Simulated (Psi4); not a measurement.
# CHClGaNO (SMILES O=C=[N][GaH][Cl]): HF/cc-pVTZ (density fitting with def2-universal-jkfit, sweep point 9), part 2 of 2

Psi4 1.11. Earlier steps stand in the parts before.

### Step 3. The doublet cation

input.in reads:

```
memory 1600 mb

molecule {
  1 2
  O     -0.700200    -2.626600    -0.696700
  C     -0.691800    -1.486000    -0.467600
  N     -0.756800    -0.304700    -0.247900
  Ga     0.248500     1.124400     0.275700
  Cl     2.297400     0.694600     0.677800
  H     -0.354900     2.534400     0.412700
  units angstrom
  symmetry c1
}

set globals {
  basis cc-pVTZ
  reference uhf
  puream true
  scf_type df
  maxiter 100
  df_basis_scf def2-universal-jkfit
}

result = energy("scf")
```

On the command line:

```
psi4 -i input.in -o input.out -n 1
```

input.out:

```text
Psi4 1.11 release

   => Loading Basis Set <=

    Name: CC-PVTZ
    Role: ORBITAL
    Keyword: BASIS

         ---------------------------------------------------------
                                   SCF
                              UHF Reference
                        1 Threads,   1525 MiB Core
         ---------------------------------------------------------

  ==> Geometry <==

    Molecular point group: c1
    Full point group: C1

    Geometry (in Angstrom), charge = 1, multiplicity = 2:

       Center              X                  Y                   Z               Mass
    ------------   -----------------  -----------------  -----------------  -----------------
         O           -1.156353131629    -2.900476559585    -0.852549842837    15.994914619570
         C           -1.147953131629    -1.759876559585    -0.623449842837    12.000000000000
         N           -1.212953131629    -0.578576559585    -0.403749842837    14.003074004430
         GA          -0.207653131629     0.850523440415     0.119850157163    68.925573500000
         CL           1.841246868371     0.420723440415     0.521950157163    34.968852682000
         H           -0.811053131629     2.260523440415     0.256850157163     1.007825032230

  Running in c1 symmetry.

  Rotational constants: A =      0.16143  B =      0.04924  C =      0.03773 [cm^-1]
  Rotational constants: A =   4839.40368  B =   1476.29176  C =   1131.20904 [MHz]
  Nuclear repulsion =  378.168382856798132

  Charge       = 1
  Multiplicity = 2
  Electrons    = 69
  Nalpha       = 35
  Nbeta        = 34

  ==> Algorithm <==

  SCF Algorithm Type is DF.
  DIIS enabled.
  MOM disabled.
  Fractional occupation disabled.
  Guess Type is SAD.
  Energy threshold   = 1.00e-06
  Density threshold  = 1.00e-06
  Integral threshold = 1.00e-12

  ==> Primary Basis <==

  Basis Set: CC-PVTZ
    Blend: CC-PVTZ
    Number of shells: 63
    Number of basis functions: 181
    Number of Cartesian functions: 208
    Spherical Harmonics?: true
    Max angular momentum: 3

   => Loading Basis Set <=

    Name: DEF2-UNIVERSAL-JKFIT
    Role: JKFIT
    Keyword: DF_BASIS_SCF

  ==> Integral Setup <==

  DFHelper Memory: AOs need 0.160 GiB; user supplied 1.118 GiB.
  SCF_SUBTYPE=INCORE selected. In-core MEM_DF algorithm will be used.
  Using in-core AOs.

  ==> MemDFJK: Density-Fitted J/K Matrices <==

    J tasked:                   Yes
    K tasked:                   Yes
    wK tasked:                   No
    Memory [MiB]:              1144
    Algorithm:                 Core
    Schwarz Cutoff:           1E-12
    Mask sparsity (%):       4.8411
    Fitting Condition:        1E-10

   => Auxiliary Basis Set <=

  Basis Set: DEF2-UNIVERSAL-JKFIT
    Blend: DEF2-UNIVERSAL-JKFIT
    Number of shells: 179
    Number of basis functions: 641
    Number of Cartesian functions: 821
    Spherical Harmonics?: true
    Max angular momentum: 5

  Minimum eigenvalue in the overlap matrix is 7.7757075920E-04.
  Reciprocal condition number of the overlap matrix is 1.4872273481E-04.
    Using symmetric orthogonalization.

  ==> Pre-Iterations <==

  SCF Guess: Superposition of Atomic Densities via on-the-fly atomic UHF (no occupation information).

   -------------------------
    Irrep   Nso     Nmo
   -------------------------
     A        181     181
   -------------------------
    Total     181     181
   -------------------------

  ==> Iterations <==

                           Total Energy        Delta E     RMS |[F,P]|

   @DF-UHF iter SAD: -2545.92463098975213   -2.54592e+03   0.00000e+00
   @DF-UHF iter   1: -2549.07728255309485   -3.15265e+00   1.11503e-02 ADIIS/DIIS
   @DF-UHF iter   2: -2549.44281828933163   -3.65536e-01   1.07295e-02 ADIIS/DIIS
   @DF-UHF iter   3: -2550.31890925054813   -8.76091e-01   7.68087e-04 ADIIS/DIIS
   @DF-UHF iter   4: -2550.33264373563907   -1.37345e-02   3.12433e-04 ADIIS/DIIS
   @DF-UHF iter   5: -2550.33551023001655   -2.86649e-03   1.53028e-04 ADIIS/DIIS
   @DF-UHF iter   6: -2550.33753083175407   -2.02060e-03   7.23471e-05 DIIS
   @DF-UHF iter   7: -2550.33821266245968   -6.81831e-04   4.88725e-05 DIIS
   @DF-UHF iter   8: -2550.33850861081237   -2.95948e-04   2.95449e-05 DIIS
   @DF-UHF iter   9: -2550.33862928809322   -1.20677e-04   1.96801e-05 DIIS
   @DF-UHF iter  10: -2550.33868160025804   -5.23122e-05   8.97676e-06 DIIS
   @DF-UHF iter  11: -2550.33869221201167   -1.06118e-05   5.01513e-06 DIIS
   @DF-UHF iter  12: -2550.33869597928151   -3.76727e-06   3.37138e-06 DIIS
   @DF-UHF iter  13: -2550.33869832958771   -2.35031e-06   2.39294e-06 DIIS
   @DF-UHF iter  14: -2550.33869998351793   -1.65393e-06   1.70768e-06 DIIS
   @DF-UHF iter  15: -2550.33870114821684   -1.16470e-06   1.02833e-06 DIIS
   @DF-UHF iter  16: -2550.33870147834023   -3.30123e-07   6.33618e-07 DIIS
  Energy and wave function converged.

  ==> Post-Iterations <==

   @Spin Contamination Metric:   1.103563208E-02
   @S^2 Expected:                7.500000000E-01
   @S^2 Observed:                7.610356321E-01
   @S   Expected:                5.000000000E-01
   @S   Observed:                5.000000000E-01

    Orbital Energies [Eh]
    ---------------------

    Alpha Occupied:

       1A   -379.086127     2A   -105.220197     3A    -48.436993
       4A    -42.765829     5A    -42.763833     6A    -42.761956
       7A    -20.766131     8A    -15.754174     9A    -11.562233
      10A    -10.942528    11A     -8.427567    12A     -8.403667
      13A     -8.402637    14A     -6.670529    15A     -4.765716
      16A     -4.763556    17A     -4.758580    18A     -1.617929
      19A     -1.510091    20A     -1.485681    21A     -1.479426
      22A     -1.473221    23A     -1.472877    24A     -1.447158
      25A     -1.403237    26A     -0.943394    27A     -0.898052
      28A     -0.882896    29A     -0.847821    30A     -0.820940
      31A     -0.800575    32A     -0.800153    33A     -0.708020
      34A     -0.621862    35A     -0.614685

    Alpha Virtual:

      36A     -0.148742    37A     -0.119132    38A     -0.052397
      39A     -0.038998    40A     -0.000187    41A      0.040697
      42A      0.054827    43A      0.079547    44A      0.083688
      45A      0.092133    46A      0.106337    47A      0.132750
      48A      0.135767    49A      0.175141    50A      0.177749
      51A      0.209936    52A      0.259137    53A      0.268968
      54A      0.299728    55A      0.304053    56A      0.315212
      57A      0.353597    58A      0.361603    59A      0.416972
      60A      0.456464    61A      0.463582    62A      0.479530
      63A      0.501627    64A      0.564421    65A      0.569815
      66A      0.571756    67A      0.586485    68A      0.642280
      69A      0.714806    70A      0.725091    71A      0.767260
      72A      0.792120    73A      0.807865    74A      0.816935
      75A      0.848453    76A      0.859312    77A      0.891476
      78A      0.908109    79A      0.935802    80A      0.947131
      81A      0.967212    82A      0.998049    83A      1.024350
      84A      1.074247    85A      1.101455    86A      1.153720
      87A      1.160975    88A      1.215166    89A      1.217254
      90A      1.266640    91A      1.317618    92A      1.397906
      93A      1.446016    94A      1.515547    95A      1.598785
      96A      1.706635    97A      1.708926    98A      1.794543
      99A      1.852635   100A      1.899352   101A      1.900019
     102A      1.977844   103A      1.979964   104A      2.005706
     105A      2.017170   106A      2.035617   107A      2.039045
     108A      2.042490   109A      2.052467   110A      2.114314
     111A      2.114761   112A      2.155193   113A      2.185423
     114A      2.197467   115A      2.235224   116A      2.255681
     117A      2.258832   118A      2.276389   119A      2.282391
     120A      2.448265   121A      2.456773   122A      2.521255
     123A      2.622124   124A      2.706228   125A      2.722477
     126A      2.728095   127A      2.804604   128A      2.899806
     129A      3.007196   130A      3.042865   131A      3.064001
     132A      3.095969   133A      3.162855   134A      3.167472
     135A      3.344357   136A      3.375202   137A      3.427175
     138A      3.469295   139A      3.495107   140A      3.586214
     141A      3.676167   142A      3.788957   143A      3.789943
     144A      3.871411   145A      3.940622   146A      4.004704
     147A      4.007357   148A      4.145685   149A      4.165969
     150A      4.211528   151A      4.334187   152A      4.387007
     153A      4.630965   154A      4.646464   155A      4.685685
     156A      4.780239   157A      4.919383   158A      4.936550
     159A      4.968322   160A      5.082928   161A      5.304126
     162A      5.427922   163A      5.428213   164A      5.431313
     165A      5.589837   166A      5.811208   167A      5.852140
     168A      5.952013   169A      5.959258   170A      6.156786
     171A      6.661525   172A      6.663317   173A      6.885032
     174A      7.167101   175A      7.173544   176A      7.443137
     177A      7.449955   178A      7.504539   179A      7.964039
     180A     14.491971   181A     15.053812

    Beta Occupied:

       1A   -379.086257     2A   -105.208543     3A    -48.436861
       4A    -42.765798     5A    -42.763637     6A    -42.761755
       7A    -20.765790     8A    -15.752839     9A    -11.562428
      10A    -10.930574    11A     -8.397465    12A     -8.396433
      13A     -8.376974    14A     -6.670474    15A     -4.765711
      16A     -4.763264    17A     -4.758158    18A     -1.617237
      19A     -1.489601    20A     -1.483700    21A     -1.479450
      22A     -1.472795    23A     -1.471227    24A     -1.402373
      25A     -1.348016    26A     -0.936141    27A     -0.877086
      28A     -0.838420    29A     -0.802829    30A     -0.797827
      31A     -0.794822    32A     -0.703875    33A     -0.614591
      34A     -0.613110

    Beta Virtual:

      35A     -0.340436    36A     -0.149355    37A     -0.111103
      38A     -0.042013    39A     -0.033723    40A      0.004984
      41A      0.053081    42A      0.054781    43A      0.079823
      44A      0.086531    45A      0.094620    46A      0.116956
      47A      0.140467    48A      0.148915    49A      0.178071
      50A      0.192971    51A      0.230662    52A      0.264010
      53A      0.272196    54A      0.319002    55A      0.325923
      56A      0.350608    57A      0.394862    58A      0.404169
      59A      0.445101    60A      0.463035    61A      0.466316
      62A      0.489869    63A      0.516210    64A      0.568711
      65A      0.572324    66A      0.574121    67A      0.602493
      68A      0.642412    69A      0.715849    70A      0.729932
      71A      0.776744    72A      0.799354    73A      0.816966
      74A      0.818337    75A      0.851451    76A      0.859030
      77A      0.891378    78A      0.916742    79A      0.938125
      80A      0.946904    81A      0.968971    82A      1.002385
      83A      1.025581    84A      1.078279    85A      1.101730
      86A      1.156857    87A      1.162872    88A      1.216734
      89A      1.221080    90A      1.273763    91A      1.319359
      92A      1.401366    93A      1.447355    94A      1.518615
      95A      1.600473    96A      1.708229    97A      1.709712
      98A      1.801492    99A      1.856327   100A      1.938795
     101A      1.939279   102A      1.986955   103A      1.989762
     104A      2.018641   105A      2.035859   106A      2.049509
     107A      2.067052   108A      2.083471   109A      2.086740
     110A      2.119506   111A      2.143899   112A      2.169471
     113A      2.188656   114A      2.200157   115A      2.253308
     116A      2.256006   117A      2.283926   118A      2.284041
     119A      2.318416   120A      2.460586   121A      2.470332
     122A      2.531166   123A      2.624571   124A      2.712737
     125A      2.722280   126A      2.729776   127A      2.805501
     128A      2.902157   129A      3.007355   130A      3.043629
     131A      3.063767   132A      3.096283   133A      3.163149
     134A      3.172360   135A      3.345007   136A      3.376445
     137A      3.428954   138A      3.470122   139A      3.497528
     140A      3.587932   141A      3.676673   142A      3.790248
     143A      3.790845   144A      3.873917   145A      3.942060
     146A      4.006634   147A      4.009110   148A      4.147462
     149A      4.167881   150A      4.213514   151A      4.334578
     152A      4.388289   153A      4.632261   154A      4.647493
     155A      4.686804   156A      4.781951   157A      4.922207
     158A      4.941632   159A      4.976792   160A      5.092464
     161A      5.304840   162A      5.428429   163A      5.428624
     164A      5.433220   165A      5.590749   166A      5.811518
     167A      5.853226   168A      5.952352   169A      5.959739
     170A      6.157454   171A      6.662260   172A      6.664052
     173A      6.885256   174A      7.167237   175A      7.174202
     176A      7.443237   177A      7.450351   178A      7.504764
     179A      7.964576   180A     14.492253   181A     15.054304

    Final Occupation by Irrep:
              A
    DOCC [    34 ]
    SOCC [     1 ]
    NA   [    35 ]
    NB   [    34 ]

  @DF-UHF Final Energy: -2550.33870147834023

   => Energetics <=

    Nuclear Repulsion Energy =            378.1683828567981323
    One-Electron Energy =               -4286.0279706356323004
    Two-Electron Energy =                1357.5208863004943396
    Total Energy =                      -2550.3387014783402265

  UHF NO Occupations:
  HONO-2 :   33  A 1.9994260
  HONO-1 :   34  A 1.9957459
  HONO-0 :   35  A 1.0000000
  LUNO+0 :   36  A 0.0042541
  LUNO+1 :   37  A 0.0005740
  LUNO+2 :   38  A 0.0003046
  LUNO+3 :   39  A 0.0002749

Computation Completed

Properties will be evaluated at   0.000000,   0.000000,   0.000000 [a0]

Properties computed using the SCF density matrix

 Multipole Moments:

 ------------------------------------------------------------------------------------
     Multipole            Electronic (a.u.)      Nuclear  (a.u.)        Total (a.u.)
 ------------------------------------------------------------------------------------

 L = 1.  Multiply by 2.5417464519 to convert [e a0] to [Debye]
 Dipole X            :          2.9657265           -1.0890855            1.8766410
 Dipole Y            :          5.4640643           -3.8438148            1.6202495
 Dipole Z            :          1.7932955           -1.0242108            0.7690847
 Magnitude           :                                                    2.5958585

 ------------------------------------------------------------------------------------

	total time  =         10 seconds =       0.17 minutes

    Psi4 run time: 0:00:10.53
```

It took 12 s on 1 thread of Intel Xeon at 2.60GHz (Ice Lake), shared host; peak memory 0.75 GiB.

### Step 4. Outcome

This closing draws on all 2 parts.

Level: HF/cc-pVTZ (density fitting with def2-universal-jkfit, sweep point 9).

| quantity | value |
| --- | --- |
| singlet CHClGaNO: total energy | -2550.73806 Eh |
| singlet CHClGaNO: dipole moment | 2.78 D |
| singlet CHClGaNO: HOMO energy | -12.15 eV |
| singlet CHClGaNO: LUMO energy | 1.01 eV |
| singlet CHClGaNO: HOMO–LUMO gap | 13.17 eV |
| doublet cation: total energy | -2550.33870 Eh |
| doublet cation: HOMO energy (highest over α and β) | -16.68 eV |
| doublet cation: LUMO energy (lowest over α and β) | -9.26 eV |
| doublet cation: ⟨S²⟩ | 0.761 |
| vertical ionisation energy (to the doublet cation) | 10.867 eV |

**Reading.** Removing an electron at fixed nuclei costs 10.87 eV (251 kcal/mol). −ε(HOMO) before ionisation, 12.15 eV, is 1.29 eV above this ionisation energy.
